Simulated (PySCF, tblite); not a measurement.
# C₁₄H₂₈LiO₇+: electronic excitations, NMR shifts

Wanted: electronic excitations, NMR shifts for C₁₄H₂₈LiO₇+ (`C1COCCOCCOCCOCCOCCOCCO1.[Li+]`).

Computed with tblite 0.8.0 and PySCF 2.14.0 and routines of our own; the level stands in each step. Atoms count from 0.

## 1. The system as given

50 atoms, charge 1, multiplicity 1; geometry from: force field, distance geometry or constructed start.

## 2. Geometry optimisation with GFN2-xTB

Job settings and geometry (Å):

```
{"job": {"kind": "relax", "xc": "GFN2-xTB", "basis": "xTB"}, "charge": 1, "multiplicity": 1}
C     -2.805800    -3.389100    -0.991100
C     -1.399400    -3.958800    -0.941500
O     -0.602800    -3.187000    -0.021000
C      0.704100    -3.733200     0.130800
C      1.495700    -2.904900     1.148200
O      2.173800    -1.834900     0.474000
C      2.793000    -0.943500     1.412300
C      3.684100     0.069100     0.691500
O      2.872900     1.012600    -0.008400
C      3.640100     2.101500    -0.523600
C      2.753500     3.015600    -1.377000
O      1.890100     3.863500    -0.604800
C      0.885600     3.139100     0.110100
C     -0.272800     4.066200     0.453700
O     -1.313200     3.371600     1.150500
C     -2.180500     2.656800     0.271700
C     -2.978400     1.624900     1.058100
O     -3.690800     0.733000     0.188700
C     -2.880500    -0.362200    -0.232800
C     -3.626400    -1.166400    -1.294500
O     -2.823400    -2.217100    -1.816400
Li    -0.233900     0.205700     0.305900
H     -3.484400    -4.108400    -1.444600
H     -3.171600    -3.173700     0.022000
H     -1.440400    -4.991400    -0.570400
H     -0.933700    -3.936700    -1.922000
H      0.599300    -4.754500     0.524300
H      1.210200    -3.762100    -0.833200
H      0.831000    -2.496100     1.911900
H      2.258100    -3.536200     1.619300
H      2.009700    -0.425200     1.972900
H      3.408900    -1.526700     2.108400
H      4.326300    -0.442700    -0.034700
H      4.298900     0.592000     1.430900
H      4.448400     1.700600    -1.153700
H      4.072400     2.666300     0.308800
H      3.397100     3.687500    -1.959100
H      2.152300     2.440700    -2.085900
H      1.314900     2.731400     1.030800
H      0.526200     2.298700    -0.493400
H      0.088600     4.858600     1.121700
H     -0.666300     4.561200    -0.431900
H     -1.609700     2.167900    -0.536800
H     -2.858200     3.365500    -0.218600
H     -3.720200     2.145800     1.680000
H     -2.339400     1.064200     1.745500
H     -2.644800    -0.993800     0.629700
H     -1.928700    -0.013100    -0.649800
H     -4.581700    -1.551400    -0.916200
H     -3.878000    -0.502800    -2.130300
```

Launch:

```bash
OMP_NUM_THREADS=2 python large_run.py task.json out
```

One launch serves the whole session: the jobs run in the order shown.

Standard output:

```text
step      E/eV     max force
  0   -1975.55709    1.254
  1   -1975.71505    0.809
  2   -1975.76515    0.944
  3   -1975.86944    1.823
  4   -1975.71647    2.232
  5   -1976.03379    1.444
  6   -1976.07431    1.302
  7   -1976.20483    0.799
  8   -1976.24717    0.632
  9   -1976.32998    0.322
 10   -1976.35184    0.271
 11   -1976.37233    0.240
 12   -1976.38083    0.184
 13   -1976.39421    0.239
 14   -1976.40469    0.221
 15   -1976.40970    0.213
 16   -1976.41928    0.200
 17   -1976.42909    0.202
 18   -1976.44043    0.218
 19   -1976.45240    0.243
 20   -1976.46765    0.268
 21   -1976.48544    0.274
 22   -1976.50232    0.255
 23   -1976.51530    0.225
 24   -1976.52530    0.199
 25   -1976.53472    0.190
 26   -1976.54501    0.183
 27   -1976.55515    0.175
 28   -1976.56426    0.136
 29   -1976.57244    0.127
 30   -1976.58014    0.147
 31   -1976.58738    0.174
 32   -1976.59409    0.132
 33   -1976.60060    0.123
 34   -1976.60739    0.135
 35   -1976.61462    0.157
 36   -1976.62195    0.161
 37   -1976.62896    0.123
 38   -1976.63549    0.125
 39   -1976.64159    0.143
 40   -1976.64749    0.152
 41   -1976.65338    0.120
 42   -1976.65907    0.112
 43   -1976.66413    0.124
 44   -1976.66827    0.104
 45   -1976.67168    0.091
 46   -1976.67325    0.082
 47   -1976.67719    0.065
 48   -1976.67846    0.070
 49   -1976.68247    0.085
 50   -1976.68472    0.083
 51   -1976.68707    0.075
 52   -1976.68942    0.079
 53   -1976.69272    0.087
 54   -1976.69616    0.100
 55   -1976.69938    0.094
 56   -1976.70253    0.105
 57   -1976.70653    0.113
 58   -1976.71165    0.145
 59   -1976.71708    0.136
 60   -1976.72187    0.121
 61   -1976.72654    0.110
 62   -1976.73212    0.116
 63   -1976.73848    0.166
 64   -1976.74472    0.162
 65   -1976.75071    0.131
 66   -1976.75774    0.174
 67   -1976.76743    0.248
 68   -1976.78007    0.286
 69   -1976.79417    0.267
 70   -1976.80910    0.237
 71   -1976.82646    0.262
 72   -1976.84615    0.280
 73   -1976.86419    0.316
 74   -1976.87137    0.382
 75   -1976.89156    0.243
 76   -1976.90522    0.234
 77   -1976.92292    0.210
 78   -1976.93461    0.192
 79   -1976.94455    0.174
 80   -1976.95380    0.174
 81   -1976.96247    0.237
 82   -1976.97342    0.164
 83   -1976.98454    0.144
 84   -1976.99100    0.113
 85   -1976.99765    0.155
 86   -1977.00425    0.163
 87   -1977.00935    0.123
 88   -1977.01370    0.095
 89   -1977.01793    0.105
 90   -1977.02246    0.129
 91   -1977.02708    0.110
 92   -1977.03185    0.112
 93   -1977.03693    0.113
 94   -1977.04203    0.105
 95   -1977.04658    0.105
 96   -1977.05047    0.108
 97   -1977.05412    0.106
 98   -1977.05798    0.105
 99   -1977.06178    0.102
100   -1977.06497    0.089
101   -1977.06759    0.086
102   -1977.07011    0.082
103   -1977.07287    0.097
104   -1977.07578    0.107
105   -1977.07869    0.094
106   -1977.08179    0.087
107   -1977.08539    0.099
108   -1977.08939    0.113
109   -1977.09319    0.089
110   -1977.09637    0.087
111   -1977.09901    0.076
112   -1977.10143    0.094
113   -1977.10375    0.105
114   -1977.10584    0.125
115   -1977.10825    0.094
116   -1977.11168    0.087
117   -1977.11461    0.115
118   -1977.11836    0.121
119   -1977.12202    0.095
120   -1977.12556    0.110
121   -1977.12901    0.107
122   -1977.13245    0.104
123   -1977.13625    0.106
124   -1977.14038    0.128
125   -1977.14468    0.148
126   -1977.14877    0.121
127   -1977.15303    0.088
128   -1977.15717    0.105
129   -1977.16116    0.122
130   -1977.16474    0.111
131   -1977.16805    0.100
132   -1977.17105    0.119
133   -1977.17407    0.150
134   -1977.17672    0.128
135   -1977.17934    0.071
136   -1977.18178    0.080
137   -1977.18455    0.113
138   -1977.18741    0.114
139   -1977.18996    0.078
140   -1977.19181    0.067
141   -1977.19348    0.096
142   -1977.19501    0.097
143   -1977.19676    0.066
144   -1977.19851    0.071
145   -1977.20034    0.106
146   -1977.20272    0.121
147   -1977.20563    0.109
148   -1977.20865    0.106
149   -1977.21150    0.100
150   -1977.21416    0.106
151   -1977.21670    0.092
152   -1977.21923    0.088
153   -1977.22164    0.087
154   -1977.22380    0.085
155   -1977.22552    0.071
156   -1977.22696    0.069
157   -1977.22823    0.067
158   -1977.22967    0.071
159   -1977.23112    0.079
160   -1977.23283    0.062
161   -1977.23443    0.065
162   -1977.23588    0.062
163   -1977.23713    0.060
164   -1977.23830    0.058
165   -1977.23944    0.063
166   -1977.24055    0.061
167   -1977.24168    0.071
168   -1977.24283    0.071
169   -1977.24414    0.058
170   -1977.24547    0.047
171   -1977.24643    0.042
172   -1977.24717    0.052
173   -1977.24794    0.047
174   -1977.24875    0.046
175   -1977.24964    0.056
176   -1977.25052    0.059
177   -1977.25138    0.046
178   -1977.25228    0.053
179   -1977.25328    0.062
180   -1977.25429    0.053
181   -1977.25515    0.070
182   -1977.25609    0.052
183   -1977.25706    0.047
184   -1977.25833    0.054
185   -1977.25906    0.050
186   -1977.25992    0.054
187   -1977.26061    0.050
188   -1977.26137    0.040
189   -1977.26205    0.033
190   -1977.26257    0.034
191   -1977.26296    0.033
192   -1977.26337    0.035
193   -1977.26382    0.030
194   -1977.26429    0.037
195   -1977.26471    0.033
196   -1977.26512    0.030
197   -1977.26556    0.031
198   -1977.26603    0.034
199   -1977.26641    0.038
200   -1977.26674    0.034
201   -1977.26706    0.029
202   -1977.26738    0.030
203   -1977.26768    0.035
204   -1977.26795    0.029
205   -1977.26819    0.022
206   -1977.26840    0.025
207   -1977.26862    0.026
208   -1977.26883    0.029
209   -1977.26903    0.023
210   -1977.26920    0.017
```

Along the way: (the energy doesn't fall at every step)

| step | energy from step 0 (eV) | largest force (eV/Å) |
| --- | --- | --- |
| 0 | 0.0000 | 1.2536 |
| 1 | -0.1580 | 0.8088 |
| 2 | -0.2081 | 0.9436 |
| 3 | -0.3123 | 1.8227 |
| 4 | -0.1594 | 2.2315 |
| 5 | -0.4767 | 1.4434 |
| 6 | -0.5172 | 1.3018 |
| 7 | -0.6477 | 0.7990 |
| 8 | -0.6901 | 0.6322 |
| 26 | -0.9879 | 0.1828 |
| 44 | -1.1112 | 0.1047 |
| 62 | -1.1750 | 0.1157 |
| 80 | -1.3967 | 0.1746 |
| 98 | -1.5009 | 0.1052 |
| 116 | -1.5546 | 0.0864 |
| 134 | -1.6196 | 0.1279 |
| 152 | -1.6621 | 0.0884 |
| 170 | -1.6884 | 0.0473 |
| 188 | -1.7043 | 0.0402 |
| 206 | -1.7113 | 0.0248 |
| 207 | -1.7115 | 0.0270 |
| 208 | -1.7117 | 0.0289 |
| 209 | -1.7119 | 0.0230 |
| 210 | -1.7121 | 0.0178 |

Close pairs (by a distance rule), those that changed most:

| bond | before (Å) | after (Å) | change (Å) |
| --- | --- | --- | --- |
| Li21–H47 | 1.958 | 2.849 | +0.891 |
| C10–O11 | 1.436 | 1.401 | -0.034 |
| O11–C12 | 1.430 | 1.396 | -0.034 |
| C1–O2 | 1.441 | 1.413 | -0.028 |
| O5–C6 | 1.435 | 1.410 | -0.025 |
| C4–O5 | 1.435 | 1.412 | -0.023 |
| C16–O17 | 1.435 | 1.412 | -0.023 |
| C13–O14 | 1.432 | 1.411 | -0.021 |

The end geometry stands in the next job.

## 3. Electronic excitations: TDDFT B3LYP/6-31G*

Job settings and geometry (Å):

```
{"job": {"kind": "uv", "basis": "6-31G*", "grid": 1, "kgrid": 0, "vcut": 1.5, "nstates": 8, "ntriplets": 3, "tda": false, "delta": ["ip_vertical", "ea_vertical", "triplet_vertical"], "pop": true, "xc": "B3LYP"}, "charge": 1, "multiplicity": 1}
C     -2.227455    -2.753153    -0.990317
C     -0.972078    -3.604600    -0.893422
O     -0.169762    -3.103003     0.155834
C      0.959170    -3.904465     0.433959
C      1.863733    -3.139574     1.386304
O      2.407801    -2.045127     0.679635
C      3.188436    -1.184066     1.478087
C      3.869378    -0.162536     0.579976
O      2.898135     0.634290    -0.069933
C      3.474905     1.771089    -0.695928
C      2.469651     2.471355    -1.611734
O      1.537834     3.280746    -0.948601
C      0.559952     2.573824    -0.246322
C     -0.572143     3.482211     0.217551
O     -1.578330     2.623132     0.706905
C     -2.878632     3.187834     0.709748
C     -3.909310     2.098196     1.019789
O     -4.020203     1.151832    -0.022479
C     -3.145226     0.052994     0.064058
C     -2.957253    -0.524944    -1.343528
O     -1.883306    -1.444029    -1.414792
Li     0.427792    -0.530466    -0.370569
H     -2.914807    -3.204936    -1.717479
H     -2.707198    -2.723338    -0.006277
H     -1.260925    -4.642770    -0.681314
H     -0.419935    -3.571755    -1.842828
H      0.643168    -4.850732     0.893948
H      1.510199    -4.117344    -0.491244
H      1.275348    -2.786413     2.244706
H      2.669094    -3.794929     1.745686
H      2.553287    -0.669736     2.215725
H      3.960866    -1.757481     2.009453
H      4.480885    -0.682532    -0.170012
H      4.519087     0.470619     1.198665
H      4.335191     1.455176    -1.300675
H      3.818869     2.477732     0.071954
H      3.016714     3.147760    -2.271564
H      1.951792     1.703099    -2.217049
H      0.981740     2.055895     0.628974
H      0.098526     1.815476    -0.919321
H     -0.227485     4.172201     0.998422
H     -0.933738     4.068878    -0.636063
H     -3.102284     3.611401    -0.278225
H     -2.949895     3.985659     1.461110
H     -4.892103     2.568905     1.100474
H     -3.663961     1.608544     1.968745
H     -3.566279    -0.701091     0.747170
H     -2.154263     0.358246     0.442575
H     -3.886570    -0.993491    -1.685580
H     -2.708186     0.293091    -2.023924
```

Method: TDDFT B3LYP/6-31G*, vertical, gas phase, core orbitals frozen in the response, virtual orbitals cut by energy.

Standard output:

```text
start: PBE on a coarse grid of 38711 points
cycle   1  E = -1082.7110911591  dE =  2.728e+00  |g| = 1.377e+00  |ddm| = 6.352e+00
cycle   2  E = -1081.5040055756  dE =  1.207e+00  |g| = 2.812e+00  |ddm| = 4.735e+00
cycle   3  E = -1083.0830577627  dE = -1.579e+00  |g| = 2.455e-01  |ddm| = 3.534e+00
cycle   4  E = -1083.0938320301  dE = -1.077e-02  |g| = 1.047e-01  |ddm| = 2.935e-01
cycle   5  E = -1083.0962751548  dE = -2.443e-03  |g| = 3.397e-02  |ddm| = 1.332e-01
cycle   6  E = -1083.0964530585  dE = -1.779e-04  |g| = 1.645e-02  |ddm| = 4.434e-02
cycle   7  E = -1083.0965072771  dE = -5.422e-05  |g| = 1.798e-03  |ddm| = 1.577e-02
final grid: 165348 points
cycle   8  E = -1084.1896826792  dE = -4.785e-03  |g| = 1.603e-01  |ddm| = 4.132e-01
cycle   9  E = -1084.1822464819  dE =  7.436e-03  |g| = 2.575e-01  |ddm| = 2.809e-01
cycle  10  E = -1084.1942052568  dE = -1.196e-02  |g| = 1.086e-02  |ddm| = 1.902e-01
cycle  11  E = -1084.1942302105  dE = -2.495e-05  |g| = 3.037e-03  |ddm| = 1.484e-02
cycle  12  E = -1084.1942335287  dE = -3.318e-06  |g| = 1.402e-03  |ddm| = 3.357e-03
cycle  13  E = -1084.1942332876  dE =  2.411e-07  |g| = 2.297e-04  |ddm| = 1.274e-03
cycle  14  E = -1084.1942336623  dE = -3.747e-07  |g| = 3.622e-05  |ddm| = 2.492e-04
converged SCF energy = -1084.1942336623
Vertical electron affinity (delta-SCF) = 2.2494 eV   <S^2> = 0.750
Vertical lowest triplet (delta-SCF) = 5.5718 eV   <S^2> = 2.003

Static polarisability (au): isotropic 179.484, principal 151.209 191.014 196.229

Singlet excitations
state   eV       nm        f      main configurations
  1   5.0998    243.1   0.00244   H->L 0.98
  2   5.4467    227.6   0.00288   H-1->L 0.98
  3   5.7473    215.7   0.02314   H-2->L 0.96
  4   5.8080    213.5   0.00110   H->L+1 0.96
  5   6.0246    205.8   0.00509   H-3->L 0.96
  6   6.1511    201.6   0.00165   H-4->L 0.91
  7   6.1824    200.5   0.00040   H-1->L+1 0.91
  8   6.2488    198.4   0.00770   H-5->L 0.96

Triplet excitations (Tamm-Dancoff, eV): 5.0571 5.3983 5.6445
```

Wall time 4.3 min (2 threads of Arm Neoverse N1, shared host); peak memory 1.6 GiB.

Warnings kept with the result: ip_vertical: open-shell SCF did not converge.

Frontier orbitals and where they lie:

| orbital | eV | atoms |
| --- | --- | --- |
| HOMO−4 | -10.66 | O8 37 %, O5 13 %, O20 7 % |
| HOMO−3 | -10.53 | O20 34 %, O2 16 %, C18 6 % |
| HOMO−2 | -10.23 | O11 47 %, O14 9 %, C9 6 % |
| HOMO−1 | -9.88 | O14 50 %, O11 12 %, O17 5 % |
| HOMO | -9.47 | O17 54 %, C15 8 %, O14 7 % |
| LUMO | -3.67 | Li21 76 %, C12 6 % |
| LUMO+1 | -3.03 | Li21 82 % |
| LUMO+2 | -2.04 | Li21 60 %, C12 4 %, O5 4 % |
| LUMO+3 | -1.54 | Li21 47 % |

With each of the 8 states as a Gaussian band of 0.4 eV half-width at 1/e, the curve within the window shown has maxima at 213 nm (ε 1,300) L/(mol cm). Beyond the last state computed it falls off for lack of states. The curve at chosen wavelengths:

nm, ε (L/mol/cm) and a bar:
```
      189        265 ######
      192        409 #########
      196        630 ##############
      199        803 ##################
      203       1020 #######################
      206       1157 ###########################
      210       1277 #############################
      213       1301 ##############################
      217       1236 ############################
      220       1124 ##########################
      223        978 ######################
      227        766 ##################
      230        617 ##############
      234        451 ##########
      237        355 ########
      241        258 ######
      244        205 #####
      247        164 ####
      251        121 ###
      254         95 ##
      258         68 #
      261         52 #
      265         35 #
      268         26 
      272         16 
      275         11
```

Leading natural transition orbitals of singlet state 3: the hole lies on O11 39 %; O14 12 %; H38 7 %; the particle on Li21 39 %; H39 12 %; H37, H47 about 6 % each.

Leading natural transition orbitals of singlet state 1: the hole lies on O17 49 %; O14 8 %; H46 8 %; the particle on Li21 39 %; H39 11 %; H47 9 %.

Further results of this job:

| property | computed |
| --- | --- |
| polarisability (Å³) | 26.60 |
| HOMO–LUMO gap (eV) | 5.80 |
| −ε(HOMO) (eV) | 9.47 |

The fields below are evaluated on a grid from the run's orbitals.

Frontier orbitals at B3LYP/6-31G*, with the share of their density that lies nearest to each atom:

| orbital | energy (eV) | lies on |
| --- | --- | --- |
| HOMO | -9.47 | O17 52 %; H46 8 %; O14 7 % |
| LUMO | -3.67 | Li21 40 %; H39 11 %; H37, H47 about 6 % each |

ELF in a plane through or near 10 of the atoms.

Ten even steps from '0' (0.00) to '9' (1.00):
```
0000000000000000000000000000
0000000000000000000000000000
0000000000010000000000000000
0000000004995011000000000000
0000000004995053000000000000
0000000210441022135530000000
0000014644761182833820000000
0000059917583284545207710000
0000001220241011048459930000
0000000354100100014113200000
0000004888705701660132000000
0000000232000001895747200000
0000000363587000143578500000
0000001532717000046203100000
0000000574363199201000000000
0000001671021099700000000000
0000000100483034100000000000
0000000000130000000000000000
0000000000000000000000000000
0000000000000000000000000000
```
The map spans 16.0 Å across and 14.3 Å up, centred on the molecule. Atoms in the plane (x, y in Å): O2 (-1.6, -2.7), C3 (-3.0, -2.7), C7 (-3.3, 2.1), O8 (-2.0, 2.2), C13 (2.4, 2.5), O17 (4.0, -1.3), C18 (2.6, -1.7), H23 (0.7, -3.8), H35 (-1.8, 4.2), H42 (4.6, 1.2).

log10 of the density (e/Å³) in the same plane.

Values, 10 rows by 14 columns:
```
-4.0 -4.0 -4.0 -4.0 -4.0 -4.0 -4.0 -4.0 -4.0 -4.0 -4.0 -4.0 -4.0 -4.0
-4.0 -4.0 -4.0 -4.0 -3.5 -2.5 -2.8 -3.9 -4.0 -4.0 -4.0 -4.0 -4.0 -4.0
-4.0 -4.0 -4.0 -2.6 -1.7 -0.1 -0.9 -1.0 -1.5 -1.5 -2.3 -4.0 -4.0 -4.0
-4.0 -4.0 -2.9 -0.8 -0.1  0.3 -1.0  0.0  0.2  0.5 -1.0 -2.1 -3.7 -4.0
-4.0 -4.0 -3.0 -1.2 -0.5 -0.8 -1.4 -1.2 -1.1  0.0 -0.2 -0.2 -2.6 -4.0
-4.0 -4.0 -3.7 -1.1  0.6 -0.8 -0.6 -2.0 -1.0 -1.0 -0.4 -1.1 -2.4 -4.0
-4.0 -4.0 -3.1 -1.4 -0.1 -0.2 -0.5 -1.5 -0.8  1.0  0.2 -1.0 -3.3 -4.0
-4.0 -4.0 -3.9 -1.5 -0.1 -0.3 -0.4 -0.2 -1.1 -1.4 -2.4 -3.7 -4.0 -4.0
-4.0 -4.0 -4.0 -2.8 -2.0 -1.4 -1.4 -1.5 -2.0 -3.5 -4.0 -4.0 -4.0 -4.0
-4.0 -4.0 -4.0 -4.0 -4.0 -3.6 -3.6 -4.0 -4.0 -4.0 -4.0 -4.0 -4.0 -4.0
```
The map spans 16.0 Å across and 14.3 Å up, centred on the molecule. Atoms in the plane (x, y in Å): O2 (-1.6, -2.7), C3 (-3.0, -2.7), C7 (-3.3, 2.1), O8 (-2.0, 2.2), C13 (2.4, 2.5), O17 (4.0, -1.3), C18 (2.6, -1.7), H23 (0.7, -3.8), H35 (-1.8, 4.2), H42 (4.6, 1.2).

On the surface of density 0.002 e/bohr³ the electrostatic potential runs from 1.28 V near O17 to 9.94 V near Li21.

(Part 1 of 2 ends here.)
